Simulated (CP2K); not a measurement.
**CH3AlClN (SMILES [Cl][Al]1[CH2][NH]1) in CP2K**

Wanted: energy and gradient of CH3AlClN.

The calculation is run with CP2K 2026.2.

3 further runs of the same task are left out: 1 that didn't finish, 2 set aside as unsound or not needed.

## 1. The structure to begin with

The species is CH3AlClN (7 atoms), meant as a singlet with charge 0. SMILES: `[Cl][Al]1[CH2][NH]1`. Geometry: a GFN2-xTB relaxation, a rough one for these elements and not checked as a minimum.

Bond lengths: Cl1–Al2 2.012 Å, Al2–C3 1.931 Å, Al2–N4 1.751 Å, C3–N4 1.548 Å, C3–H5 1.090 Å, C3–H6 1.091 Å, N4–H7 1.010 Å. Some angles: Cl1–Al2–C3 162.6°, Cl1–Al2–N4 148.0°, C3–Al2–N4 49.4°, Al2–C3–N4 59.2°, Al2–N4–C3 71.3°, Al2–C3–H5 124.4°, Al2–C3–H6 124.3°, N4–C3–H5 113.5°, N4–C3–H6 113.4°, Al2–N4–H7 172.8°.

## 2. The run

The input, mol.inp:

```
&FORCE_EVAL
  METHOD QS
  &DFT
    &QUICKSTEP
      METHOD PM3
      EPS_DEFAULT 1.0E-10
      &SE
        &COULOMB
          CUTOFF [angstrom] 50
          RC_RANGE [angstrom] 0
        &END COULOMB
        &EXCHANGE
          CUTOFF [angstrom] 50
          RC_RANGE [angstrom] 0
        &END EXCHANGE
      &END SE
    &END QS
    ! cluster boundary conditions
    &POISSON
      PERIODIC NONE
      POISSON_SOLVER ANALYTIC
    &END POISSON
    &SCF
      SCF_GUESS ATOMIC
      EPS_SCF 1.0E-07
      MAX_SCF 100
      ADDED_MOS 2
      &DIAGONALIZATION
        ALGORITHM STANDARD
      &END DIAGONALIZATION
      &MIXING
        METHOD DIRECT_P_MIXING
        ALPHA 0.4
      &END MIXING
    &END SCF
    &PRINT
      &MOMENTS
        PERIODIC F
        REFERENCE COM
        MAX_MOMENT 1
      &END MOMENTS
      &MO ON
        ENERGIES T
        OCCUPATION_NUMBERS T
        NDIGITS 6
        &EACH
          QS_SCF 0
        &END EACH
        ADD_LAST NUMERIC
      &END MO
      &HIRSHFELD OFF
      &END HIRSHFELD
    &END PRINT
  &END DFT
  &SUBSYS
    ! box in angstrom
    &CELL
      ABC 18.9 20.4 18.4
      PERIODIC NONE
    &END CELL
    &COORD
      Cl    -1.468950    -2.766870     0.684880
      Al    -0.546620    -1.027980     0.265970
      C      0.331640     0.682120     0.447450
      N      0.083740     0.063950    -0.949520
      H      1.387750     0.809290     0.686170
      H     -0.190290     1.627400     0.600820
      H      0.402740     0.612100    -1.735770
    &END COORD
    &TOPOLOGY
      &CENTER_COORDINATES
      &END CENTER_COORDINATES
    &END TOPOLOGY
  &END SUBSYS
  &PRINT
    &FORCES ON
    &END FORCES
  &END PRINT
&END FORCE_EVAL
&GLOBAL
  PROJECT mol
  RUN_TYPE ENERGY_FORCE
  PRINT_LEVEL MEDIUM
&END GLOBAL
```

The run is started by

```
OMP_NUM_THREADS=1 cp2k.psmp -i mol.inp > mol.out 2>&1
```

Output:

```text
Possible matches for unknown subsection

 QUICKSTEP

   keyword UKS in section %__ROOT__%FORCE_EVAL%DFT score:  104
   keyword MULTIP in section %__ROOT__%FORCE_EVAL%DFT score:  104
   keyword ROKS in section %__ROOT__%FORCE_EVAL%DFT score:  103
   enum MULLIKEN in section %__ROOT__%FORCE_EVAL%DFT for keyword PLUS_U_METHOD score:  103
   keyword SUBCELLS in section %__ROOT__%FORCE_EVAL%DFT score:  103

 *******************************************************************************
 *   ___                                                                       *
 *  /   \                                                                      *
 * [ABORT]                                                                     *
 *  \___/               unknown subsection QUICKSTEP of section DFT            *
 *    |                                                                        *
 *  O/|                                                                        *
 * /| |                                                                        *
 * / \                                               input/input_parsing.F:192 *
 *******************************************************************************

 ===== Routine Calling Stack =====

            4 section_vals_parse
            3 section_vals_parse
            2 section_vals_parse
            1 read_input

Program received signal SIGABRT: Process abort signal.

Backtrace for this error:
#0  0x5bdf142af957 in ???
#1  0x5bdf34b64cac in __pthread_kill_implementation
#2  0x5bdf34b0bfb7 in raise
#3  0x5bdf34af5d37 in abort
#4  0x5bdf14982d83 in ???
#5  0x5bdf14984297 in ???
#6  0x5bdf14af3e77 in ???
#7  0x5bdf14af38f7 in ???
#8  0x5bdf14af38f7 in ???
#9  0x5bdf143c9807 in ???
#10  0x5bdf14c34e8b in ???
#11  0x5bdf14c39d0b in ???
#12  0x5bdf14350db3 in ???
#13  0x5bdf1434ef13 in ???
#14  0x5bdf34af6573 in __libc_start_call_main
#15  0x5bdf34af6657 in __libc_start_main_impl
#16  0x5bdf1434f06f in ???
#17  0xffffffffffffffff in ???
```

Run time: 0.48 s. Hardware: 1 thread of Arm Neoverse N1, shared host; peak memory 0.13 GiB.

## 3. Reading the log

The input was rejected.

The telling line is `\___/               unknown subsection QUICKSTEP of section DFT`. The fault: unknown section.
